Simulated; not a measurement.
**LiFeP (P4/nmm): equation of state**

The task here is to estimate one member of a computed series from the others.

Program: an electronic-structure code. Level of theory: DFT LDA, scalar-relativistic, plane waves, PAW. These are calculated values, not measurements.

## The starting structure

Symmetry: P4/nmm, No. 129, tetragonal system. Conventional cell: a = 3.615 Å, b = 3.615 Å, c = 5.735 Å, α = 90.00°, β = 90.00°, γ = 90.00°. Li (site symmetry 4mm) is surrounded by 5 P at 2.56 to 2.67 Å and 4 Fe at 2.68 Å. Fe (site symmetry -4m2) has 4 P at 2.17 Å as nearest neighbours. P (site symmetry 4mm) is surrounded by 4 Fe at 2.17 Å and 5 Li at 2.56 to 2.67 Å.

Coordinates:

```xyz
6
Lattice="3.6151 0.0000 0.0000 0.0000 3.6151 0.0000 0.0000 0.0000 5.7351" Properties=species:S:1:pos:R:3 pbc="T T T"
Li    0.0000    1.8075    3.7561
Li    1.8075    0.0000    1.9790
Fe    0.0000    0.0000    0.0000
Fe    1.8075    1.8075    0.0000
P     1.8075    0.0000    4.5411
P     0.0000    1.8075    1.1940
```

This cell comes from an earlier session at LDA: 12.492 Å³/atom at 0.00 GPa, on a 12×12×8 mesh.

Volume factors to run: 0.980, 1.020, 0.960, 1.040.

Set-up of the first run:

input.yaml reads:

```yaml
crystal:
  lattice:
    - [3.5908029766, 0.0, 0.0]
    - [0.0, 3.5908029766, 0.0]
    - [0.0, 0.0, 5.6965991682]
  atoms:
    - { symbol: Li, position: [0.0, 0.5, 0.6549351558] }
    - { symbol: Li, position: [0.5, 0.0, 0.3450648442] }
    - { symbol: Fe, position: [0.0, 0.0, 0.0] }
    - { symbol: Fe, position: [0.5, 0.5, 0.0] }
    - { symbol: P, position: [0.5, 0.0, 0.7918099462] }
    - { symbol: P, position: [0.0, 0.5, 0.2081900538] }
basis:
  ecutwfc: 420
  ecutrho_ratio: 4
kpoints:
  mp_grid: { grid: [12, 12, 8] }
hamiltonian:
  xc: lda
scf:
  occupations: { method: gaussian, width: 0.05 }
output:
  forces: true
  stress: true
  eigenvalues: true
relax:
  f_tol: 0.01
  max_steps: 40
  cell: { stress_tol: 0.1, fix: [volume] }
```

On the command line:

```console
$ dft run input.yaml --threads 4 --pin off --max-ram 10240MiB --backend cpu --events-out ev --progress --plain --runs-dir out
```

Steps of the session up to this table: Volume × 0.980; Scaling the volume by 1.020; Scaling the volume by 0.960; At 1.040 of the relaxed volume.

One of the session's tables, all rows but one given; the rest of the session is left out.

```
volume (Å³/atom)  energy (meV/atom)  pressure (GPa)
          11.992               5.99            3.99
          12.242                  ?               ?
          12.492               0.00            0.00
          12.742               1.34           -1.64
          12.991               5.05           -3.05
```

Q: Estimate the row for volume (Å³/atom) = 12.242 from the others.

Worked estimate for «energy (meV/atom)». A straight line through the neighbours (11.992, 5.99) and (12.492, 0.00) gives 5.99 + (0.00 − 5.99) × (12.242 − 11.992) / (12.492 − 11.992) = 3.00; a parabola fitted to 3 rows on both sides gives 1.55.

As computed: energy (meV/atom): 1.42; pressure (GPa): 1.89. In «energy (meV/atom)» the line misses by +1.58 and the parabola by +0.13.

volume (Å³/atom), energy (meV/atom) and a bar:
```
    11.99        6.0 ##############################
    12.24        1.4 #######
    12.49        0.0 
    12.74        1.3 #######
    12.99        5.0 #########################
```

Wall time of the runs with 6 atoms in the input, where recorded: LDA fixed-volume relaxation (4 runs), 15 to 19 s each; LDA single point, 28 s. They ran on 4 threads of Intel Xeon Platinum 8488C (Sapphire Rapids). This isn't a like-for-like benchmark. The hosts were shared, and the program was a development build.
